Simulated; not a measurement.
# Ga3P2N: one candidate of a structure search

The task: take a trial cell of Ga3P2N to zero force and stress.

Program: an electronic-structure code. Level of theory: DFT PBE, scalar-relativistic, plane waves, PAW. These are calculated values, not measurements.

## 1. The starting structure

Symmetry: P6/mmm, No. 191, hexagonal system. Conventional cell: a = 5.898 Å, b = 5.898 Å, c = 3.422 Å, α = 90.00°, β = 90.00°, γ = 120.00°. Ga (site symmetry mmm) has 4 P at 2.41 Å and 4 Ga at 2.95 Å and 4 N at 3.41 Å as nearest neighbours. P (site symmetry -6m2) has 6 Ga at 2.41 Å as nearest neighbours. Around N (site symmetry 6/mmm) lie 6 P at 3.40 Å and 12 Ga at 3.41 Å and 2 N at 3.42 Å.

Structure file:

```
Ga P N
1.0
     5.89754    0.00000    0.00000
    -2.94877    5.10742    0.00000
     0.00000    0.00000    3.42169
Ga P N
3 2 1
Cartesian
  -1.4744 2.5537 0.0000
  2.9488 0.0000 0.0000
  1.4744 2.5537 0.0000
  0.0000 3.4049 1.7108
  2.9488 1.7025 1.7108
  0.0000 0.0000 1.7108
```

The cell is invented: species swapped into a database cell of TmB2Ir3 (P6/mmm, No. 191), with N on the Tm sites, P on the B sites and Ga on the Ir sites. Its size is a rough estimate.

## 2. The guess as it stands, on a coarse mesh

Input file input.yaml:

```yaml
crystal:
  lattice:
    - [5.89753505, 0.0, 0.0]
    - [-2.94876753, 5.10741518, 0.0]
    - [0.0, 0.0, 3.42168727]
  atoms:
    - { symbol: Ga, position: [0.0, 0.5, 0.0] }
    - { symbol: Ga, position: [0.5, 0.0, 0.0] }
    - { symbol: Ga, position: [0.5, 0.5, 0.0] }
    - { symbol: P, position: [0.33333333, 0.66666667, 0.5] }
    - { symbol: P, position: [0.66666667, 0.33333333, 0.5] }
    - { symbol: "N", position: [0.0, 0.0, 0.5] }
basis:
  ecutwfc: 420
kpoints:
  mp_grid: { grid: [3, 3, 6] }
hamiltonian:
  xc: pbe
scf:
  occupations: { method: gaussian, width: 0.1 }
  lower_state_search: "off"
output:
  forces: true
  stress: true
  eigenvalues: true
```

On the command line:

```bash
> dft run input.yaml --threads 1 --pin off --max-ram 2560MiB --backend cpu --events-out ev --progress --plain --runs-dir out
```

The log of the run, shortened:

```text
Warning: RAYON_NUM_THREADS=1 ignored (pool sized by the plan → 1); use --threads N
[...]
Pseudopotentials: kind: paw
Pseudopotential: Ga, paw, valence charge 13, recommended cutoff 420 eV (normal), Ga.paw
Pseudopotential: P, paw, valence charge 5, recommended cutoff 420 eV (normal), P.paw
Pseudopotential: N, paw, valence charge 5, recommended cutoff 420 eV (normal), N.paw
Functional definition: PBE
[...]
Crystal: 6 atoms, lattice volume = 103.065 Å³
Basis set: ecut = 420 eV, 2027 PW (Γ), exchange–correlation on 80×80×48 points (8 copies of the dense FFT grid, shifted against one another)
Bands: 33, of which v1, the nominal top of the filled ones, is band 27 counted from 1 (26 counted from 0)
Symmetry: 24 space group operations
Space group: P6/mmm (ITA 191), of the structure as read, at distance tolerance 4.7e-5 Å
k-points: 12 of 54
[...]
SCF iter   1: F=—  HF=-13237.598242 eV  |F-HF|=—  |Δ(HF+E_count)|=         —  Δρ=6.81e-3  dr2=1.89e-2  ethr=1.77e-3  ⟨swp⟩=6.9  Hψ=1713  notcnv=0
[...]
SCF iter   8: F=-13237.594639 eV  HF=-13237.594639 eV  |F-HF|=8.40e-10  |Δ(HF+E_count)|=   4.13e-8  Δρ=1.68e-6  dr2=4.62e-9  ethr=1.85e-10  ⟨swp⟩=8.2  Hψ=1706  notcnv=0
[...]
SCF converged after 8 iterations
Free energy (F): -13237.594639 eV
[...]
E sigma→0 (E₀):  -13237.579467 eV
Entropy (-TS):   -0.030343 eV (-5.057 meV/atom)
Fermi energy:    8.039262 eV
[...]
--- Forces (eV/Å), atoms counted from 1 ---
  atom   1  Ga     0.00000000     0.00000000     0.00000000
  atom   2  Ga    -0.00000000    -0.00000000     0.00000000
  atom   3  Ga    -0.00000000     0.00000000     0.00000000
  atom   4  P      0.00000000     0.00000000    -0.00000000
  atom   5  P     -0.00000000    -0.00000000     0.00000000
  atom   6  N      0.00000000     0.00000000     0.00000000
[...]
--- Stress (GPa, compression-positive) ---
        9.090552      -0.000000       0.000000
       -0.000000       9.090552      -0.000000
        0.000000      -0.000000       4.345698
  P = ⅓ Tr σ = 7.5089 GPa (75.089 kbar)
--- Band table (eV; the first three rows and the last of 12) ---
[...]
```

Wall time 6.4 s (1 thread of Intel Xeon at 2.50GHz (Skylake/Cascade Lake), shared host); peak memory 0.38 GiB.

The probe gives pressure 7.5 GPa, largest force 0.00 eV/Å, gap on this mesh none (metal). A cheap, loose relaxation comes first.

## 3. Spin check on a coarse mesh

Edit input.yaml of step 2 so:

```diff
@@ -11,3 +11,3 @@
     - { symbol: P, position: [0.66666667, 0.33333333, 0.5] }
-    - { symbol: "N", position: [0.0, 0.0, 0.5] }
+    - { symbol: "N", position: [0.0, 0.0, 0.5], spin: 1.0 }
 basis:
@@ -25 +25,4 @@
   eigenvalues: true
+  populations: true
+magnetization:
+  spin_polarized: true
```

On the command line:

```bash
> dft run input.yaml --threads 1 --pin off --max-ram 2560MiB --backend cpu --events-out ev --progress --plain --runs-dir out
```

The log of the run, shortened:

```text
[...]
SCF converged after 13 iterations
an eigenvalue changed by more than its tolerance at an iteration that met the thresholds in force, so the SCF went on 1 time: the last check found none over its tolerance
Magnetization: 2.1157 μB (28.0579 up, 25.9421 down)
Absolute magnetization: 2.4225 μB (∫|ρ↑−ρ↓|, with the PAW one-centre terms)
Spin contamination: 0.1711 ħ² per cell (⟨S²⟩ above its minimum at these occupations)
Per-site moments (μB) at R_I (Å): [(-0.013012560759291041, 0.9956041002508447), (-0.013012560759290519, 0.9956041002508447), (-0.013012560759291148, 0.9956041002508447), (0.041317254530739866, 0.9956041002508447), (0.0413172545307397, 0.9956041002508447), (2.1025868516774624, 1.4045391735387551)]
Free energy (F): -13238.291553 eV
[...]
E sigma→0 (E₀):  -13238.285042 eV
Entropy (-TS):   -0.013023 eV (-2.170 meV/atom)
Fermi energy:    8.486438 eV
[...]
--- Forces (eV/Å), atoms counted from 1 ---
  atom   1  Ga    -0.00000000     0.00000000     0.00000000
  atom   2  Ga     0.00000000     0.00000000     0.00000000
  atom   3  Ga     0.00000000     0.00000000     0.00000000
  atom   4  P      0.00000000    -0.00000000    -0.00000000
  atom   5  P     -0.00000000     0.00000000     0.00000000
  atom   6  N      0.00000000    -0.00000000     0.00000000
[...]
--- Stress (GPa, compression-positive) ---
       11.750082      -0.000000       0.000000
       -0.000000      11.750082      -0.000000
        0.000000      -0.000000       7.768908
  P = ⅓ Tr σ = 10.4230 GPa (104.230 kbar)
--- Band table (eV; the first three rows and the last of 24) ---
[...]
--- Löwdin populations: 6 sites ---
  site symbol       q [e]    m [muB]
     0     Ga     12.8700    -0.0717
     1     Ga     12.8700    -0.0717
     2     Ga     12.8700    -0.0717
     3      P      4.8951     0.0596
     4      P      4.8951     0.0596
     5      N      5.3338     2.2202
  spilling = 0.004923 (of n_electrons = 54.000000)
```

Run time: 19 s. Hardware: 1 thread of Intel Xeon at 2.50GHz (Skylake/Cascade Lake), shared host; peak memory 0.44 GiB.

Per atom:

| atom | moment in the atom's sphere (μB) | Löwdin electrons |
| --- | --- | --- |
| Ga1 | -0.01 | 12.87 |
| Ga2 | -0.01 | 12.87 |
| Ga3 | -0.01 | 12.87 |
| P4 | 0.04 | 4.90 |
| P5 | 0.04 | 4.90 |
| N6 | 2.10 | 5.33 |

The Löwdin counts miss 0.27 of the 54 electrons, which the atomic orbitals do not span, so they are no charges.

The same cell is solved with trial moments on N. The largest site moment that stays is 2.10 μB and the cell's total 2.12 μB. The workflow keeps spin only above 0.25 μB on a site, so spin is kept from here on.

## 4. A loose first relaxation

Edit input.yaml of step 3 so:

```diff
@@ -28 +28,6 @@
   spin_polarized: true
+relax:
+  adjacent_minimum: "off"
+  f_tol: 0.04
+  max_steps: 70
+  cell: { stress_tol: 0.4 }
```

On the command line:

```bash
> dft run input.yaml --threads 1 --pin off --max-ram 2560MiB --backend cpu --events-out ev --progress --plain --runs-dir out
```

The log of the run:

```text
Warning: RAYON_NUM_THREADS=1 ignored (pool sized by the plan → 1); use --threads N
Engine: dft, x86_64-unknown-linux-gnu
[... 5 set-up lines as earlier in the session ...]
  parameter kappa = 0.804
  parameter beta = 0.06672455060314922
  exchange = pbe_x(kappa = kappa, mu = beta*pi^2/3)
  correlation = pbe_c(beta = beta)
Crystal: 6 atoms, lattice volume = 103.065 Å³
Basis set: ecut = 420 eV, 2027 PW (Γ), exchange–correlation on 80×80×48 points (8 copies of the dense FFT grid, shifted against one another)
Bands: 34, of which v1, the nominal top of the filled ones, is band 27 counted from 1 (26 counted from 0)
[... 2 set-up lines as earlier in the session ...]
Magnetic group: BNS 191.233 (UNI 1463), of the structure as read, at distance tolerance 4.7e-5 Å
k-points: 12 of 54
Non-local potential: Ga, projectors of the file, l = 0: 2, l = 1: 2, l = 2: 3, l = 3: 1
Non-local potential: P, projectors of the file, l = 0: 2, l = 1: 2, l = 2: 2
Non-local potential: N, projectors of the file, l = 0: 2, l = 1: 2, l = 2: 1
PAW form: soft (Blöchl's): semilocal exchange-correlation on the pseudo side does not see the compensation charge
PAW one-centre angular grid: Ga, 590 points (default); XC on 64 Gauss nodes
PAW one-centre angular grid: P, 110 points (default); XC on 64 Gauss nodes
PAW one-centre angular grid: N, 110 points (default); XC on 64 Gauss nodes
Starting moments: Σ|m| = 1 μB on 1 of 6 sites
Initial wavefunctions: pseudopotential atomic-orbital guess
Functional: x = pbe(κ = 0.804, μ = 0.2195149727645171), c = pbe(β = 0.06672455060314922)
SCF iter   1: F=—  HF=-13240.233912 eV  |F-HF|=—  |Δ(HF+E_count)|=         —  Δρ=5.20e-2 (↑4.67e-2 ↓5.20e-2)  dr2=2.34e1  dr2_m=3.34e-2  M=1.461 μB ∫|m|=1.467 μB  β_m=1.00  ethr=3.10e-3  ⟨swp⟩=7.0  Hψ=3498  notcnv=0
preconditioner: auto → Kerker (q_TF=auto, 2.450 Å⁻¹)  [metal: Δε(μ)=0.014 eV  Ē_g=13.998 eV  σ=0.100 eV  W_gap=0.08  n_scr=26 (ndim 8)  ℏωp=26.9 eV  f_vac=0.000  D(μ)=7.75/eV (n_scr^D=70)]
spin=Collinear: Kerker preconditioning applied to the charge; magnetization (m = ρ↑ − ρ↓) channel mixes plain (no charge-response kernel on spin).
SCF iter   2: F=—  HF=-13238.610950 eV  |F-HF|=—  |Δ(HF+E_count)|=    1.62e0  Δρ=3.31e-2 (↑3.31e-2 ↓2.16e-2)  dr2=1.73e0  dr2_m=4.12e-1  M=2.001 μB ∫|m|=2.092 μB  β_m=1.00  ethr=3.10e-3  ⟨swp⟩=3.0  Hψ=1485  notcnv=0  defer=33
SCF iter   3: F=—  HF=-13238.580574 eV  |F-HF|=—  |Δ(HF+E_count)|=   3.04e-2  Δρ=1.71e-2 (↑1.71e-2 ↓1.51e-2)  dr2=1.32e0  dr2_m=8.48e-2  M=2.248 μB ∫|m|=2.398 μB  β_m=1.00  ethr=3.10e-3  ⟨swp⟩=1.9  Hψ=1136  notcnv=0  defer=36
SCF iter   4: F=—  HF=-13238.241275 eV  |F-HF|=—  |Δ(HF+E_count)|=   3.39e-1  Δρ=5.78e-3 (↑5.30e-3 ↓5.78e-3)  dr2=1.73e-1  dr2_m=4.36e-4  M=2.229 μB ∫|m|=2.440 μB  β_m=0.30  ethr=2.44e-3  ⟨swp⟩=2.8  Hψ=1273  notcnv=0  defer=37
Mixer restart at iter 4: flushing history
spin-set hold released at iteration 4 (site moments contracting): the magnetisation degrees of freedom join the quasi-Newton model from the next iteration; the mixer history was flushed
SCF iter   5: F=—  HF=-13238.265221 eV  |F-HF|=—  |Δ(HF+E_count)|=   2.39e-2  Δρ=3.90e-3 (↑3.83e-3 ↓3.90e-3)  dr2=8.46e-2  dr2_m=3.49e-4  M=2.195 μB ∫|m|=2.430 μB  β_m=0.60  ethr=3.21e-4  ⟨swp⟩=1.4  Hψ=984  notcnv=0  defer=37
SCF iter   6: F=—  HF=-13238.295222 eV  |F-HF|=—  |Δ(HF+E_count)|=   3.00e-2  Δρ=1.71e-3 (↑1.43e-3 ↓1.71e-3)  dr2=3.78e-2  dr2_m=1.24e-4  M=2.187 μB ∫|m|=2.452 μB  β_m=0.60  ethr=1.57e-4  ⟨swp⟩=2.0  Hψ=1106  notcnv=0  defer=37
SCF iter   7: F=—  HF=-13238.292181 eV  |F-HF|=—  |Δ(HF+E_count)|=   3.04e-3  Δρ=7.59e-4 (↑7.58e-4 ↓7.59e-4)  dr2=9.52e-3  dr2_m=2.87e-5  M=2.153 μB ∫|m|=2.442 μB  β_m=0.80  ethr=7.00e-5  ⟨swp⟩=1.2  Hψ=793  notcnv=0  defer=37
SCF iter   8: F=—  HF=-13238.291603 eV  |F-HF|=—  |Δ(HF+E_count)|=   5.78e-4  Δρ=5.77e-4 (↑3.45e-4 ↓5.77e-4)  dr2=4.86e-4  dr2_m=9.09e-5  M=2.120 μB ∫|m|=2.429 μB  β_m=0.78  ethr=1.76e-5  ⟨swp⟩=2.6  Hψ=1316  notcnv=0  defer=37
SCF iter   9: F=—  HF=-13238.291569 eV  |F-HF|=—  |Δ(HF+E_count)|=   3.45e-5  Δρ=3.03e-4 (↑2.30e-4 ↓3.03e-4)  dr2=1.13e-4  dr2_m=3.69e-5  M=2.117 μB ∫|m|=2.427 μB  β_m=0.73  ethr=8.99e-7  ⟨swp⟩=2.0  Hψ=1465  notcnv=0  defer=37
SCF iter  10: F=—  HF=-13238.291542 eV  |F-HF|=—  |Δ(HF+E_count)|=   2.71e-5  Δρ=1.29e-4 (↑8.41e-5 ↓1.29e-4)  dr2=2.60e-5  dr2_m=6.36e-6  M=2.116 μB ∫|m|=2.425 μB  β_m=0.86  ethr=2.10e-7  ⟨swp⟩=2.0  Hψ=1419  notcnv=0  defer=37
SCF iter  11: F=—  HF=-13238.291552 eV  |F-HF|=—  |Δ(HF+E_count)|=   1.04e-5  Δρ=2.17e-5 (↑1.36e-5 ↓2.17e-5)  dr2=1.16e-6  dr2_m=9.91e-8  M=2.116 μB ∫|m|=2.424 μB  β_m=0.93  ethr=4.82e-8  ⟨swp⟩=2.0  Hψ=1445  notcnv=0  defer=39
iter 12 did not close the SCF: its close was put off until two iterations running show no level that it waits for move by more than its bar (scf_convergence_deferred on its scf_iter line)
SCF iter  12: F=-13238.291553 eV  HF=-13238.291553 eV  |F-HF|=8.79e-9  |Δ(HF+E_count)|=   9.95e-7  Δρ=5.26e-6 (↑5.26e-6 ↓4.42e-6)  dr2=8.49e-8  dr2_m=6.96e-9  M=2.116 μB ∫|m|=2.424 μB  β_m=0.97  ethr=1.85e-10  ⟨swp⟩=9.7  Hψ=4409  notcnv=0
iter 13 did not close the SCF: its close was put off until two iterations running show no level that it waits for move by more than its bar (scf_convergence_deferred on its scf_iter line)
SCF iter  13: F=-13238.291553 eV  HF=-13238.291553 eV  |F-HF|=1.13e-9  |Δ(HF+E_count)|=   3.47e-8  Δρ=8.28e-7 (↑6.66e-7 ↓8.28e-7)  dr2=1.54e-9  dr2_m=6.82e-11  M=2.116 μB ∫|m|=2.424 μB  β_m=0.98  ethr=1.57e-10  ⟨swp⟩=2.0  Hψ=2595  notcnv=0
SCF iter  14: F=-13238.291553 eV  HF=-13238.291553 eV  |F-HF|=1.64e-10  |Δ(HF+E_count)|=   1.55e-9  Δρ=2.84e-7 (↑1.96e-7 ↓2.84e-7)  dr2=1.88e-10  dr2_m=9.81e-12  M=2.116 μB ∫|m|=2.424 μB  ethr=2.86e-12  ⟨swp⟩=1.1  Hψ=1973  notcnv=0
SCF 1 converged in 14 iterations: F = -13238.291553 eV  dr2 = 1.88e-10
relax step   1: F+E_penalty+E_count = -13238.29155298 eV  Δ(F+E_penalty+E_count) = +0.000e0 eV  max|allowed force component| = 8.635e-17 eV/Å  Δτ_max = 0.0000 Å  P = +10.423 GPa  Ω = 103.065 Å³  (14 SCF iters, dr2 threshold 1.00e-7 eV, accepted)
[... 18 lines left out ...]
relax step   2: F+E_penalty+E_count = -13238.73016720 eV  Δ(F+E_penalty+E_count) = -4.386e-1 eV  max|allowed force component| = 2.005e-16 eV/Å  Δτ_max = 0.0000 Å  P = +4.038 GPa  Ω = 112.593 Å³  energy of the carried Pulay correction = -7.648e-3 eV  (9 SCF iters, dr2 threshold 6.00e-7 eV, accepted)
[... 13 lines left out ...]
relax step   3: F+E_penalty+E_count = -13238.81902369 eV  Δ(F+E_penalty+E_count) = -8.886e-2 eV  max|allowed force component| = 5.349e-17 eV/Å  Δτ_max = 0.0000 Å  P = +1.345 GPa  Ω = 118.425 Å³  energy of the carried Pulay correction = -1.202e-2 eV  (7 SCF iters, dr2 threshold 6.00e-7 eV, accepted)
[... 14 lines left out ...]
relax step   4: F+E_penalty+E_count = -13238.83031890 eV  Δ(F+E_penalty+E_count) = -1.130e-2 eV  max|allowed force component| = 1.619e-16 eV/Å  Δτ_max = 0.0000 Å  P = -0.174 GPa  Ω = 121.514 Å³  energy of the carried Pulay correction = -1.425e-2 eV  (8 SCF iters, dr2 threshold 6.00e-7 eV, accepted)
[... 11 lines left out ...]
relax step   5: F+E_penalty+E_count = -13238.83103034 eV  Δ(F+E_penalty+E_count) = -7.114e-4 eV  max|allowed force component| = 1.550e-16 eV/Å  Δτ_max = 0.0000 Å  P = +0.026 GPa  Ω = 121.211 Å³  energy of the carried Pulay correction = -1.403e-2 eV  (6 SCF iters, dr2 threshold 5.59e-7 eV, accepted)
[... 13 lines left out ...]
relax step   6: F+E_penalty+E_count = -13238.85966588 eV  Δ(F+E_penalty+E_count) = -2.864e-2 eV  max|allowed force component| = 1.544e-16 eV/Å  Δτ_max = 0.0000 Å  P = +0.313 GPa  Ω = 121.211 Å³  stress off target by 3.75e-1 GPa  SCF on the basis re-selected at this cell (its energy is not comparable with the rows above)  (7 SCF iters)
basis re-selected at this cell: Δ(F+E_penalty+E_count) = -2.864e-2 eV, ΔP = +0.288 GPa vs the last step (what re-selecting the basis moved, of the pressure what is left beyond the Pulay correction that the steps carried, after the strain that the cell walked since its last selection, with what the two solves' SCF thresholds leave and, on support functions, any second-order correction that the steps lacked; it is no measure of the basis error at this ecutwfc). The dense FFT grid was sized anew with the basis: this SCF ran on 45×45×24 points, the steps before it on 40×40×24, so part of this shift can come from that change (see relax.cell in the input reference). This SCF's stress stands 3.75e-1 GPa from its target on what of the cell is left free (relax.cell.stress_tol is 4.00e-1 GPa) and its largest allowed force component is 1.54e-16 eV/Å (relax.f_tol is 4.00e-2 eV/Å): within both
SCF converged after 7 iterations
Magnetization: 2.2742 μB (28.1371 up, 25.8629 down)
Absolute magnetization: 2.6319 μB (∫|ρ↑−ρ↓|, with the PAW one-centre terms)
Spin contamination: 0.1990 ħ² per cell (⟨S²⟩ above its minimum at these occupations)
Per-site moments (μB) at R_I (Å): [(-0.014450059580239823, 1.0428084019499255), (-0.01445005958023981, 1.0428084019499257), (-0.014450059580239575, 1.0428084019499255), (0.03802177221760815, 1.0428084019499255), (0.03802177221760814, 1.0428084019499255), (2.30038006951133, 1.4416488191431809)]
Free energy (F): -13238.859666 eV
Harris-Foulkes:  -13238.859666 eV  (|F-HF|=1.02e-8)
Internal energy: -13238.845314 eV  (E = F + TS)
E sigma→0 (E₀):  -13238.852490 eV
Entropy (-TS):   -0.014352 eV (-2.392 meV/atom)
Fermi energy:    6.568106 eV
--- Per-component energies (eV) ---
  E_band       = -234.374874
  E_kinetic    = 603.296396
  E_local      = -6956.884234  (includes V_loc(G=0)·N_el)
  E_nonlocal   = 1387.149866
  E_hartree    = 3178.213167
  E_xc         = -385.844418
  E_vxc        = -365.180169  (∫ρ·V_xc dr)
  E_paw        = -7226.848038  (= ΣΔE_a)
  E_vpaw       = -1259.183631  (= ΣTr[D̂ρ^β])
  E_aug_tail   = -0.000273  (compensation charges beyond the density's cutoff)
  E_ewald      = -3837.927780
  E_smearing   = -0.014352  (= −TS)
  E_closure    = 0.000000  (closes the sum)
  Σ components = -13238.859666   (vs F -13238.859666, Δ=0.00e0)
--- Forces (eV/Å), atoms counted from 1 ---
  atom   1  Ga     0.00000000    -0.00000000    -0.00000000
  atom   2  Ga    -0.00000000    -0.00000000     0.00000000
  atom   3  Ga    -0.00000000     0.00000000     0.00000000
  atom   4  P      0.00000000    -0.00000000    -0.00000000
  atom   5  P     -0.00000000     0.00000000     0.00000000
  atom   6  N      0.00000000     0.00000000     0.00000000
  max |Σ_I F_I| component: 3.70e-17 eV/Å
--- Stress (GPa, compression-positive) ---
        0.375069       0.000000       0.000000
        0.000000       0.375069      -0.000000
        0.000000      -0.000000       0.190000
  P = ⅓ Tr σ = 0.3134 GPa (3.134 kbar)
--- Band table (eV; the first three rows and the last of 24) ---
  k-point 0 ↑: bands = ["-8.8672", "-8.6781", "-8.6781", "-8.6692", "-8.6472", "-8.6472", "-8.6411", "-8.5917", "-8.5917", "-8.5539", "-8.5392", "-8.5392", "-8.5089", "-8.5063", "-8.5063", "-7.4109", "-6.1273", "-4.5936", "-0.4885", "-0.4885", "2.4367", "2.4367", "4.1740", "4.7326", "4.7326", "5.0375", "5.3573", "6.3946", "9.3070", "9.3827", "9.3827", "10.4299", "10.5177", "10.5177"]
[... 3 lines left out ...]
--- Relaxed structure (5 steps of the walk, 5 accepted, 1 SCFs on fresh bases) ---
  F+E_penalty+E_count = -13238.85966588 eV   max|allowed force component| = 1.544e-16 eV/Å   (the final SCF, on the basis selected at the relaxed cell)
  cell:  # Å, volume = 121.2110 Å³
    - [6.328312189047696, 3.097610119388419e-9, 1.0306117253550163e-17]
    - [-3.164156097206457, 5.480479117245211, -5.153058631143905e-18]
    - [5.9794998904611186e-18, -1.2884124207475207e-34, 3.494906228225893]
  atoms:
    - { symbol: Ga, position: [-5.551115123125783e-17, 0.5, 9.62964972193618e-35] }
    - { symbol: Ga, position: [0.5, 7.874350980344628e-46, -1.925929944387236e-34] }
    - { symbol: Ga, position: [0.49999999999999994, 0.4999999999999999, -9.62964972193618e-35] }
    - { symbol: P, position: [0.33333333333333326, 0.6666666666666665, 0.4999999999999999] }
    - { symbol: P, position: [0.6666666666666666, 0.3333333333333333, 0.4999999999999999] }
    - { symbol: N, position: [-9.62964972193618e-35, -1.5664414417102839e-34, 0.4999999999999999] }
--- Löwdin populations: 6 sites ---
  site symbol       q [e]    m [muB]
     0     Ga     12.8670    -0.0811
     1     Ga     12.8670    -0.0811
     2     Ga     12.8670    -0.0811
     3      P      4.9564     0.0545
     4      P      4.9564     0.0545
     5      N      5.2697     2.4187
  spilling = 0.004008 (of n_electrons = 54.000000)
```

Run time: 76 s. Hardware: 1 thread of Intel Xeon at 2.50GHz (Skylake/Cascade Lake), shared host; peak memory 0.47 GiB.

Relaxation path:

```
step  E - E(step 1) (eV/cell)  largest force component (eV/Å)  pressure (GPa)  volume (Å³)
   1                   0.0000                          0.0000           10.42       103.07
   2                  -0.4386                          0.0000            4.04       112.59
   3                  -0.5275                          0.0000            1.34       118.42
   4                  -0.5388                          0.0000           -0.17       121.51
   5                  -0.5395                          0.0000            0.03       121.21
   6                  -0.5681                          0.0000            0.31       121.21
```

Step 1 is the start. Step 6 repeats the geometry before it on a plane-wave basis chosen anew for that cell, so its energy need not be comparable with the rows above.

|  | before | after | change |
| --- | --- | --- | --- |
| a (Å) | 5.898 | 6.328 | +7.3 % |
| b (Å) | 5.898 | 6.328 | +7.3 % |
| c (Å) | 3.422 | 3.495 | +2.1 % |
| volume (Å³/atom) | 17.18 | 20.20 | +17.6 % |
| shortest distance (Å) | 2.414 | 2.528 | +4.7 % |
| space group (0.01 Å) | P6/mmm | P6/mmm | same |

Forces and stress were held to the start's 24 operations: a distortion of lower symmetry was not tested.

By site:

| atom | moment in the atom's sphere (μB) | Löwdin electrons |
| --- | --- | --- |
| Ga1 | -0.01 | 12.87 |
| Ga2 | -0.01 | 12.87 |
| Ga3 | -0.01 | 12.87 |
| P4 | 0.04 | 4.96 |
| P5 | 0.04 | 4.96 |
| N6 | 2.30 | 5.27 |

The Löwdin counts miss 0.22 of the 54 electrons, which the atomic orbitals do not span, so they are no charges.

[end of part 1 of 2]
